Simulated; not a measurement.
# AlH₉N₂Si: search for a transition state

Wanted: the transition state of a four-centre ligand exchange (form Al1–H6, Si2–H5 and break Al1–Si2, H5–H6). The guess is relaxed with those distances held, a saddle search follows, and vibrations and two downhill relaxations check it.

Program: an electronic-structure code, Gaussian basis. Level of theory: PBE0-D4, def2-SVP first, then def2-TZVP. These are calculated values, not measurements.

31 further runs of the same task are left out: 31 set aside as unsound or not needed.

### 1 The starting structure

The guess: 13 atoms, charge 0, spin multiplicity 1.

Atoms are counted from 1 here; the program's logs count them from 0.

Bond lengths: Al1–Si2 2.708 Å, Al1–N3 1.775 Å, Al1–N4 1.775 Å, Al1–H5 1.722 Å, Si2–H7 1.488 Å, Si2–H8 1.482 Å, Si2–H9 1.474 Å, N3–H10 1.013 Å, N3–H11 1.012 Å, N4–H12 1.013 Å, N4–H13 1.012 Å. Angles: Si2–Al1–N3 117.8°, Si2–Al1–N4 117.8°, Si2–Al1–H5 43.5°, N3–Al1–N4 122.2°, N3–Al1–H5 113.5°, N4–Al1–H5 116.9°, Al1–Si2–H7 115.0°, Al1–Si2–H8 113.3°, Al1–Si2–H9 119.0°, H7–Si2–H8 102.3°, H7–Si2–H9 102.4°, H8–Si2–H9 102.6°, Al1–N3–H10 126.9°, Al1–N3–H11 124.4°, H10–N3–H11 108.4°, Al1–N4–H12 126.4°, Al1–N4–H13 125.0°, H12–N4–H13 108.5°.

As a file:

```mol
AlH9N2Si
  3D, bonds by distance, orders not assigned

 13 11  0  0  0  0  0  0  0  0999 V2000
   -0.5237   -0.3173   -0.2746 Al  0  0
    1.8171    0.4740    0.8331 Si  0  0
   -1.8109   -0.8678    0.8174 N   0  0
   -0.5342   -0.6846   -2.0111 N   0  0
    0.1910    1.1751    0.2030 H   0  0
   -0.6064    1.6771   -0.0654 H   0  0
    2.5434    1.5323    0.0813 H   0  0
    1.6538    1.0914    2.1706 H   0  0
    2.8718   -0.5291    1.0677 H   0  0
   -2.6823   -1.3125    0.5556 H   0  0
   -1.8313   -0.6878    1.8135 H   0  0
   -1.2972   -1.0978   -2.5332 H   0  0
    0.2090   -0.4529   -2.6580 H   0  0
  1  2  8  0
  1  3  8  0
  1  4  8  0
  1  5  8  0
  2  7  8  0
  2  8  8  0
  2  9  8  0
  3 10  8  0
  3 11  8  0
  4 12  8  0
  4 13  8  0
M  END
```

Distances that are to change: Al1–H6 2.01 Å, Si2–H5 1.88 Å, Al1–Si2 2.71 Å, H5–H6 0.98 Å.

### 2 Relaxing the guess with the reacting distances held

File hold/in.yaml:

```yaml
crystal:
  periodic: [false, false, false]
  atoms:
    - {symbol: Al, position_ang: [-0.523700, -0.317300, -0.274600]}
    - {symbol: Si, position_ang: [1.817100, 0.474000, 0.833100]}
    - {symbol: N, position_ang: [-1.810900, -0.867800, 0.817400]}
    - {symbol: N, position_ang: [-0.534200, -0.684600, -2.011100]}
    - {symbol: H, position_ang: [0.191000, 1.175100, 0.203000]}
    - {symbol: H, position_ang: [-0.606400, 1.677100, -0.065400]}
    - {symbol: H, position_ang: [2.543400, 1.532300, 0.081300]}
    - {symbol: H, position_ang: [1.653800, 1.091400, 2.170600]}
    - {symbol: H, position_ang: [2.871800, -0.529100, 1.067700]}
    - {symbol: H, position_ang: [-2.682300, -1.312500, 0.555600]}
    - {symbol: H, position_ang: [-1.831300, -0.687800, 1.813500]}
    - {symbol: H, position_ang: [-1.297200, -1.097800, -2.533200]}
    - {symbol: H, position_ang: [0.209000, -0.452900, -2.658000]}
basis:
  gaussian: {orbitals: def2-SVP}
hamiltonian: {xc: pbe0, dispersion: d4}
relax: {f_tol: 0.08, max_steps: 120, escape_saddle: false, constraints: [{distance: [0, 5]}, {distance: [1, 4]}, {distance: [0, 1]}, {distance: [4, 5]}]}
```

No record of the launch command was kept for these runs.

The runs that follow: Saddle search in the small basis; Saddle search in triple zeta; Checking the order of the point; Relaxing after a step of 0.30 Å one way along the mode; Relaxing after a step of 0.30 Å the other way along the mode.

What does the calculation give? Wanted: imaginary mode; barrier from the start side; barrier from the end side; energy of the step; pairs that change; zero-point energy at the saddle.

The runs gave:

```
                       quantity                                                       value
                 imaginary mode                                                  1160i cm⁻¹
    barrier from the start side                                               33.4 kcal/mol
      barrier from the end side                                               36.8 kcal/mol
             energy of the step                                               -3.3 kcal/mol
              pairs that change  Al1–H6 formed, Si2–H5 formed, Al1–Si2 broken, H5–H6 broken
zero-point energy at the saddle                                                    2.400 eV
```

In words: One imaginary mode, 1160i cm⁻¹, makes this a first-order saddle. It joins the planned start and end. At PBE0-D4/def2-TZVP the electronic barrier is 33.4 kcal/mol, about 56 kT at 298 K, and the step runs 3.3 kcal/mol downhill. With so stiff a mode tunnelling counts: Wigner's rough correction is a factor of 2.3 at 298 K. Lower complexes than these ends may exist.

Cost: 135 of the runs behind this (inputs of 2 to 13 atoms) took 0.1 s to 5.2 min of wall time each (median 3.1 s), on 4 threads (processor not recorded). For example: PBE0-D4/def2-TZVP relaxation (4 runs, 2 to 11 atoms), 0.15 to 18 s each; PBE0-D4/def2-SVP (13 atoms), 18 s; PBE0-D4/def2-TZVP vibrational analysis (7 runs, 2 to 13 atoms), 0.25 s to 3.3 min each; PBE0-D4/def2-TZVP (2 runs, 13 atoms), 79 s to 3.7 min each. The times give a sense of scale, and aren't a controlled comparison. The program was a development build.
